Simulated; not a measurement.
# MgH (SMILES [MgH]): U-revPBE/6-31G

Aim: the electronic atomisation energy of MgH at U-revPBE/6-31G, from 3 runs. 

The results are computed with an electronic-structure code.

48 further runs of the same task are left out: 48 set aside as unsound or not needed.

## (1) Starting point

MgH has 2 atoms, charge 0, and is taken as a doublet. SMILES: `[MgH]`. Geometry: relaxed at PBE0-D4/def2-TZVP.

Bond lengths: Mg1–H2 1.743 Å.

## (2) A single-point energy at U-revPBE/6-31G

job.yaml

```yaml
basis:
  gaussian:
    orbitals: 6-31G
crystal:
  periodic: [false, false, false]
  atoms:
    - {symbol: Mg, position_ang: [-0.742670, 0.243830, -0.385720]}
    - {symbol: H, position_ang: [0.742670, -0.243830, 0.385720]}
magnetization:
  spin_polarized: true
  initial_magnetization: 1
hamiltonian:
  xc: {name: revPBE}
accuracy: high
```

Command:

```console
dft run job.yaml --threads 1 --pin off --max-ram 3480MiB --events-out events.jsonl --progress --plain --runs-dir runs
```

Output:

```text
Warning: RAYON_NUM_THREADS=1 ignored (pool sized by the plan → 1); use --threads N
Functional definition: revPBE
  name "revPBE"
  parameter kappa = 1.245
  parameter beta = 0.06672455060314922
  exchange = pbe_x(kappa = kappa, mu = beta*pi^2/3)
  correlation = pbe_c(beta = beta)
298 factors; integrals over basis functions are off by at most 2.7e-9 eV
mean field evaluation 1: about -5456.5711 eV, gradient 8.9e0 eV
mean field evaluation 2: about -5455.4898 eV, gradient 1.1e1 eV
mean field evaluation 4: about -5457.5717 eV, gradient 4.3e-2 eV
mean field evaluation 8: about -5457.5714 eV, gradient 1.5e-3 eV
mean field evaluation 16: about -5457.5714 eV, gradient 8.0e-8 eV
mean field -5457.57143985 eV, -200.5620511398 hartree, gradient 8.0e-8 eV, S^2 0.752530; 0 other end points of the search recorded, 0 dependent functions left out
reference -5457.57144359 eV, -200.5620512770 hartree; 7, 6 occupied and 8, 9 virtual orbitals, 298 factors
Total energy: -5457.57144359 eV, -200.5620512770 hartree
```

Wall time 0.88 s (1 thread of Arm Neoverse V1, shared host); peak memory 0.1 GiB.

## (3) The H atom, same level

run.yaml

```yaml
crystal:
  periodic: [false, false, false]
  atoms:
    - {symbol: H, position_ang: [0.000000, 0.000000, 0.000000]}
basis:
  gaussian:
    orbitals: 6-31G
magnetization:
  spin_polarized: true
  initial_magnetization: 1
hamiltonian:
  xc: {name: revPBE}
accuracy: high
```

Command:

```console
dft run run.yaml --threads 1 --pin off --max-ram 3480MiB --events-out events.jsonl --progress --plain --runs-dir runs
```

Output:

```text
Warning: RAYON_NUM_THREADS=1 ignored (pool sized by the plan → 1); use --threads N
Functional definition: revPBE
  name "revPBE"
  parameter kappa = 1.245
  parameter beta = 0.06672455060314922
  exchange = pbe_x(kappa = kappa, mu = beta*pi^2/3)
  correlation = pbe_c(beta = beta)
3 factors; integrals over basis functions are off by at most 5.4e-10 eV
mean field evaluation 1: about -13.6592 eV, gradient 1.3e-1 eV
mean field evaluation 2: about -13.6582 eV, gradient 1.5e-1 eV
mean field evaluation 4: about -13.6584 eV, gradient 9.0e-7 eV
mean field evaluation 8: about -13.6584 eV, gradient 5.2e-10 eV
mean field -13.65837642 eV, -0.5019360756 hartree, gradient 3.5e-9 eV, S^2 0.750000; 0 other end points of the search recorded, 0 dependent functions left out
reference -13.65837845 eV, -0.5019361500 hartree; 1, 0 occupied and 1, 2 virtual orbitals, 3 factors
Total energy: -13.65837845 eV, -0.5019361500 hartree
```

Run time: 0.1 s. Hardware: 1 thread of Arm Neoverse V1, shared host.

## (4) The Mg atom at the same level

in.yaml

```yaml
crystal:
  periodic: [false, false, false]
  atoms:
    - {symbol: Mg, position_ang: [0.000000, 0.000000, 0.000000]}
basis:
  gaussian: {orbitals: 6-31G}
hamiltonian: {xc: {name: revPBE}}
accuracy: high
```

Command:

```console
dft run in.yaml --threads 1 --pin off --max-ram 3480MiB --events-out events.jsonl --progress --plain --runs-dir runs
```

Output:

```text
Warning: RAYON_NUM_THREADS=1 ignored (pool sized by the plan → 1); use --threads N
Functional definition: revPBE
  name "revPBE"
  parameter kappa = 1.245
  parameter beta = 0.06672455060314922
  exchange = pbe_x(kappa = kappa, mu = beta*pi^2/3)
  correlation = pbe_c(beta = beta)
79 factors; integrals over basis functions are off by at most 2.2e-9 eV
mean field evaluation 1: about -5442.5585 eV, gradient 6.6e-1 eV
mean field evaluation 2: about -5442.5593 eV, gradient 1.4e-1 eV
mean field evaluation 4: about -5442.5592 eV, gradient 7.0e-3 eV
mean field evaluation 8: about -5442.5592 eV, gradient 3.9e-6 eV
mean field -5442.55923858 eV, -200.0103629186 hartree, gradient 4.4e-8 eV, S^2 0.000000; 0 other end points of the search recorded, 0 dependent functions left out
reference -5442.55924098 eV, -200.0103630070 hartree; 6, 6 occupied and 7, 7 virtual orbitals, 79 factors
Total energy: -5442.55924098 eV, -200.0103630070 hartree
```

It took 0.38 s on 1 thread of Arm Neoverse V1, shared host.

## (5) Results

Level: U-revPBE/6-31G.

| quantity | value |
| --- | --- |
| molecule: total energy | -200.56205 Eh |
| molecule: ⟨S²⟩ | 0.753 |
| H atom: total energy | -0.50194 Eh |
| H atom: ⟨S²⟩ | 0.750 |
| Mg atom: total energy | -200.01036 Eh |
| electronic atomisation energy | 1.354 eV |

Taking the molecule apart into free atoms costs 1.35 eV (131 kJ/mol), before zero-point energy and without spin-orbit coupling. The basis has no polarisation functions, which makes bonds too weak.
